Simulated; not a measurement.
# Cd2TeS: a single-point run

The task is a single-point run on Cd2TeS. The structure is shown as the input types it. The cell is built on a prototype (ordering on rocksalt) and needn't be the phase found in nature.

Program: an electronic-structure code. Level of theory: density functional or hybrid calculation with the settings of its input, plane waves (as first typed). These are calculated values, not measurements.

2 further runs of the same task are left out: 2 that didn't finish.

## (1) Starting point

It takes space group R-3m (No. 166, trigonal). Conventional cell: a = 4.071 Å, b = 4.071 Å, c = 20.149 Å, α = 90.00°, β = 90.00°, γ = 120.00°. S (site symmetry -3m) has 6 Cd at 2.79 Å as nearest neighbours. Te (site symmetry -3m) has 6 Cd at 2.99 Å as nearest neighbours. Cd (site symmetry 3m) is surrounded by 3 S at 2.79 Å and 3 Te at 2.99 Å.

As a file:

```
CELL_PARAMETERS angstrom
2.03571 1.17532 6.71628
-2.03571 1.17532 6.71628
0.00000 -2.35063 6.71628
ATOMIC_POSITIONS crystal
S 0.00000 0.00000 0.00000
Te 0.50000 0.50000 0.50000
Cd 0.25858 0.25858 0.25858
Cd 0.74142 0.74142 0.74142
```

## (2) Running it

The input, input.yaml:

```yaml
crystal:
  lattice:
    - [2.035707115, 1.1753160508, 6.7162809678]
    - [-2.035707115, 1.1753160508, 6.7162809678]
    - [0.0, -2.3506321016, 6.7162809678]
  atoms:
    - { symbol: S, position: [1.0, 0.0, 0.0] }
    - { symbol: Te, position: [0.5, 0.5, 0.5] }
    - { symbol: Cd, position: [0.258577502, 0.258577502, 0.258577502] }
    - { symbol: Cd, position: [0.741422498, 0.741422498, 0.741422498] }
kpoints:
  mp_grid: { grid: [1, 1, 1] }
hamiltonian:
  xc: pbe
scf:
  occupations: { method: fermi_dirac, width: 0.02 }
  n_extra_bands: 5
output:
  forces: true
  stress: true
  eigenvalues: true
```

Launch:

```bash
> dft run input.yaml --threads 4 --pin off --max-ram 3686MiB --backend cpu --events-out ev --progress --plain --runs-dir out
```

Log:

```text
Warning: RAYON_NUM_THREADS=4 ignored (pool sized by the plan → 4); use --threads N
basis.fft_grid_basis auto: the FFT boxes are laid along the combinations [[1, 0, -1], [0, 1, -1], [0, 0, 1]] of the cell's own vectors, 4.071, 4.071 and 7.116 Å long. The dense box has 30×30×48 points. Along the cell's own vectors, as sized, it would have 48×48×48, 2.56 times as many. Of the 12 symmetry operations that the crystal satisfies within crystal.symmetry.tolerance (time reversal apart; of a slab, those that keep its plane) the dense box along the cell's own vectors carries 12, and the one as laid loses 8 of those. basis.fft_grid_basis: typed keeps the cell's own vectors: state it where this run's energies or levels are differenced outside the engine with another run's, or held beside a run that keeps those vectors.
scf.n_extra_bands = 5 over 31 filled bands (N_el = 62.0): the run solves 36 bands
Engine: dft, x86_64-unknown-linux-gnu
Pseudopotentials: kind: paw
Pseudopotential: S, paw, valence charge 6, recommended cutoff 420 eV (normal), S.paw
Pseudopotential: Te, paw, valence charge 16, recommended cutoff 420 eV (normal), Te.paw
Pseudopotential: Cd, paw, valence charge 20, recommended cutoff 420 eV (normal), Cd.paw
Functional definition: PBE
  parameter kappa = 0.804
  parameter beta = 0.06672455060314922
  exchange = pbe_x(kappa = kappa, mu = beta*pi^2/3)
  correlation = pbe_c(beta = beta)
Crystal: 4 atoms, lattice volume = 96.416 Å³
Basis set: ecut = 420 eV, 1901 PW (Γ), FFT grids on a1−a3, a2−a3, a3, exchange–correlation on 60×60×96 points (8 copies of the dense FFT grid, shifted against one another)
Bands: 36, of which v1, the nominal top of the filled ones, is band 31 counted from 1 (30 counted from 0)
Symmetry: 12 space group operations
Space group: R-3m (ITA 166), of the structure as read, at distance tolerance 4.6e-5 Å
k-points: 1
Non-local potential: S, projectors of the file, l = 0: 2, l = 1: 2, l = 2: 2
Non-local potential: Te, projectors of the file, l = 0: 2, l = 1: 2, l = 2: 2, l = 3: 2
Non-local potential: Cd, projectors of the file, l = 0: 3, l = 1: 2, l = 2: 2, l = 3: 1
PAW form: soft (Blöchl's): semilocal exchange-correlation on the pseudo side does not see the compensation charge
PAW one-centre angular grid: S, 110 points (default); XC on 64 Gauss nodes
PAW one-centre angular grid: Te, 590 points (default); XC on 64 Gauss nodes
PAW one-centre angular grid: Cd, 590 points (default); XC on 64 Gauss nodes
Initial density: superposition of atomic densities (neutral atoms: chi_scale 0, normalization atom), corrected by the library's trained network
Initial wavefunctions: pseudopotential atomic-orbital guess
Functional: x = pbe(κ = 0.804, μ = 0.2195149727645171), c = pbe(β = 0.06672455060314922)
SCF iter   1: F=—  HF=-24381.853364 eV  |F-HF|=—  |Δ(HF+E_count)|=         —  Δρ=4.81e-2  dr2=1.11e1  ethr=1.77e-3  ⟨swp⟩=10.0  Hψ=157  notcnv=0
preconditioner: auto → LDOS  [metal: Δε(μ)=0.000 eV  Ē_g=10.146 eV  σ=0.020 eV  W_gap=0.00  n_scr=28 (ndim 8)  ℏωp=22.7 eV  f_vac=0.013  D(μ)=50.00/eV (n_scr^D=1478)  β→1.0]
SCF iter   2: F=—  HF=-24381.043868 eV  |F-HF|=—  |Δ(HF+E_count)|=   8.09e-1  Δρ=4.24e-2  dr2=3.22e0  ethr=1.77e-3  ⟨swp⟩=3.0  Hψ=68  notcnv=0
SCF iter   3: F=—  HF=-24380.598587 eV  |F-HF|=—  |Δ(HF+E_count)|=   4.45e-1  Δρ=1.71e-2  dr2=5.45e-1  ethr=1.77e-3  ⟨swp⟩=3.0  Hψ=61  notcnv=0
SCF iter   4: F=—  HF=-24380.607470 eV  |F-HF|=—  |Δ(HF+E_count)|=   8.88e-3  Δρ=1.08e-2  dr2=1.17e-1  ethr=8.80e-4  ⟨swp⟩=2.0  Hψ=51  notcnv=0
SCF iter   5: F=—  HF=-24380.592559 eV  |F-HF|=—  |Δ(HF+E_count)|=   1.49e-2  Δρ=1.75e-3  dr2=3.50e-3  ethr=1.88e-4  ⟨swp⟩=3.0  Hψ=70  notcnv=0
SCF iter   6: F=—  HF=-24380.594642 eV  |F-HF|=—  |Δ(HF+E_count)|=   2.08e-3  Δρ=1.99e-3  dr2=1.12e-2  ethr=5.65e-6  ⟨swp⟩=2.0  Hψ=59  notcnv=0
SCF iter   7: F=—  HF=-24380.595013 eV  |F-HF|=—  |Δ(HF+E_count)|=   3.71e-4  Δρ=1.92e-3  dr2=1.20e-2  ethr=5.65e-6  ⟨swp⟩=2.0  Hψ=40  notcnv=0
SCF iter   8: F=—  HF=-24380.594788 eV  |F-HF|=—  |Δ(HF+E_count)|=   2.25e-4  Δρ=2.31e-4  dr2=6.11e-5  ethr=5.65e-6  ⟨swp⟩=2.0  Hψ=39  notcnv=0
SCF iter   9: F=—  HF=-24380.594889 eV  |F-HF|=—  |Δ(HF+E_count)|=   1.01e-4  Δρ=1.38e-4  dr2=7.14e-5  ethr=9.86e-8  ⟨swp⟩=2.0  Hψ=55  notcnv=0
SCF iter  10: F=—  HF=-24380.594889 eV  |F-HF|=—  |Δ(HF+E_count)|=   1.41e-7  Δρ=4.96e-5  dr2=6.62e-6  ethr=9.86e-8  ⟨swp⟩=2.0  Hψ=37  notcnv=0
SCF iter  11: F=—  HF=-24380.594889 eV  |F-HF|=—  |Δ(HF+E_count)|=   7.02e-8  Δρ=1.77e-5  dr2=9.66e-7  ethr=1.07e-8  ⟨swp⟩=1.0  Hψ=36  notcnv=0
SCF iter  12: F=-24380.594890 eV  HF=-24380.594889 eV  |F-HF|=1.10e-7  |Δ(HF+E_count)|=   2.95e-7  Δρ=5.88e-6  dr2=3.21e-8  ethr=1.61e-10  ⟨swp⟩=4.0  Hψ=131  notcnv=0
SCF 1 converged in 12 iterations: F = -24380.594890 eV  dr2 = 3.21e-8
SCF converged after 12 iterations
Free energy (F): -24380.594890 eV
Harris-Foulkes:  -24380.594889 eV  (|F-HF|=1.10e-7)
Internal energy: -24380.520004 eV  (E = F + TS)
E sigma→0 (E₀):  -24380.557447 eV
Entropy (-TS):   -0.074886 eV (-18.721 meV/atom)
Fermi energy:    10.914153 eV
--- Per-component energies (eV) ---
  E_band       = -1110.601559
  E_kinetic    = 1318.775618
  E_local      = -8108.239872  (includes V_loc(G=0)·N_el)
  E_nonlocal   = -212.652579
  E_hartree    = 3999.780470
  E_xc         = -578.856883
  E_vxc        = -639.898364  (∫ρ·V_xc dr)
  E_paw        = -13430.914814  (= ΣΔE_a)
  E_vpaw       = -1468.142704  (= ΣTr[D̂ρ^β])
  E_aug_tail   = -0.000156  (compensation charges beyond the density's cutoff)
  E_ewald      = -7368.411788
  E_smearing   = -0.074886  (= −TS)
  E_closure    = 0.000000  (closes the sum)
  Σ components = -24380.594890   (vs F -24380.594890, Δ=0.00e0)
--- Forces (eV/Å), atoms counted from 1 ---
  atom   1  S      0.00000000    -0.00000000     0.00000000
  atom   2  Te     0.00000000     0.00000000     0.00000000
  atom   3  Cd     0.00000000    -0.00000000     0.89961172
  atom   4  Cd     0.00000000     0.00000000    -0.89961172
  max |Σ_I F_I| component: 5.51e-25 eV/Å
--- Stress (GPa, compression-positive) ---
       24.149563       0.000000       0.000000
        0.000000      24.149563      -0.000000
        0.000000      -0.000000      30.817922
  P = ⅓ Tr σ = 26.3723 GPa (263.723 kbar)
--- Band table (eV) ---
  k-point 0: bands = ["-92.3300", "-92.3300", "-53.4104", "-53.4095", "-53.3690", "-53.3690", "-53.3688", "-53.3688", "-24.9757", "-24.9091", "-24.9091", "-24.7491", "-24.7491", "-1.3713", "-0.1289", "1.6144", "1.6144", "1.6501", "1.7593", "1.7593", "1.7790", "1.8048", "1.8048", "1.9039", "1.9039", "5.1555", "10.2449", "10.3273", "10.3273", "10.8953", "10.8953", "10.9093", "13.8409", "15.2423", "15.2423", "16.2828"]
```

Wall time 0.37 s (4 threads of an x86-64 CPU, shared host); peak memory 0.42 GiB.

## (3) Can this be trusted?

This run ends as converged. It gives a pressure of 26 GPa, which is large; a structure far from rest gives such values too, whatever the setting.

In the input, kpoints.mp_grid.grid is [1, 1, 1]. Band dispersion is ignored when only one k-point is used.

To check: set kpoints.mp_grid.grid to [6, 6, 6].

## (4) Second run, to compare

Changes to input.yaml since step 2:

```diff
@@ -11,3 +11,3 @@
 kpoints:
-  mp_grid: { grid: [1, 1, 1] }
+  mp_grid: { grid: [6, 6, 6] }
 hamiltonian:
```

Launch:

```bash
> dft run input.yaml --threads 4 --pin off --max-ram 3686MiB --backend cpu --events-out ev --progress --plain --runs-dir out
```

Excerpt of the output:

```text
[...]
Basis set: ecut = 420 eV, 1901 PW (Γ), FFT grids on a1−a3, a2−a3, a3, exchange–correlation on 60×60×96 points (8 copies of the dense FFT grid, shifted against one another)
[...]
k-points: 32 of 216
[...]
SCF iter   1: F=—  HF=-24392.334226 eV  |F-HF|=—  |Δ(HF+E_count)|=         —  Δρ=1.10e-3  dr2=1.61e-3  ethr=1.77e-3  ⟨swp⟩=6.5  Hψ=4467  notcnv=0
preconditioner: auto → LDOS  [insulator: Δε(μ)=0.092 eV  Ē_g=10.724 eV  σ=0.020 eV  W_gap=0.54  n_scr=28 (ndim 8)  ℏωp=22.7 eV  f_vac=0.013  D(μ)=0.75/eV (n_scr^D=2)  ε∞_Penn≈5.5  β→1.0]
SCF iter   2: F=—  HF=-24392.334923 eV  |F-HF|=—  |Δ(HF+E_count)|=   6.97e-4  Δρ=8.03e-4  dr2=1.02e-3  ethr=2.60e-6  ⟨swp⟩=3.6  Hψ=3068  notcnv=0  defer=22
[...]
SCF iter   5: F=—  HF=-24392.334684 eV  |F-HF|=—  |Δ(HF+E_count)|=   4.91e-5  Δρ=1.43e-5  dr2=1.71e-7  ethr=7.22e-9  ⟨swp⟩=2.1  Hψ=1688  notcnv=0  defer=22
SCF iter   6: F=-24392.334684 eV  HF=-24392.334684 eV  |F-HF|=4.70e-9  |Δ(HF+E_count)|=   1.16e-7  Δρ=3.26e-6  dr2=6.99e-9  ethr=1.61e-10  ⟨swp⟩=7.4  Hψ=4689  notcnv=0
[...]
SCF converged after 6 iterations
Free energy (F): -24392.334684 eV
[...]
E sigma→0 (E₀):  -24392.334130 eV
[...]
Fermi energy:    10.647833 eV
[...]
  P = ⅓ Tr σ = 1.3921 GPa (13.921 kbar)
[...]
```

Wall time 0.81 s (4 threads of an x86-64 CPU, shared host); peak memory 0.55 GiB.

| run | ending | energy change | pressure (GPa) | gap (eV) | force (eV/Å) | cycles | time |
| --- | --- | --- | --- | --- | --- | --- | --- |
| first try | converged | +2.93 eV/atom | 26.4 | 0.01 | 0.90 | 12 | 0.37 s |
| second try | converged | 0 | 1.4 | 0.00 | 0.03 | 6 | 0.81 s |

## (5) Summary of results

| quantity | value |
| --- | --- |
| first try | converged, 12 SCF cycles |
| fault in the input | one k-point |
| second try | converged, 6 SCF cycles |
| energy (zero set by the potentials) | -24392.3347 eV |
| pressure | 1.39 GPa |
| gap on the mesh | none (metal on this mesh) |
| largest force | 0.033 eV/Å |

In words: Both runs converge, but the first lies +2.93 eV/atom from the second; on mending, the pressure goes from 26.4 to 1.4 GPa, the largest force goes from 0.90 to 0.03 eV/Å. The second, on usual settings, is the one to trust of the two, though its own convergence isn't tested here. The largest force in the second run is 0.033 eV/Å, so the atoms are close to their relaxed places.
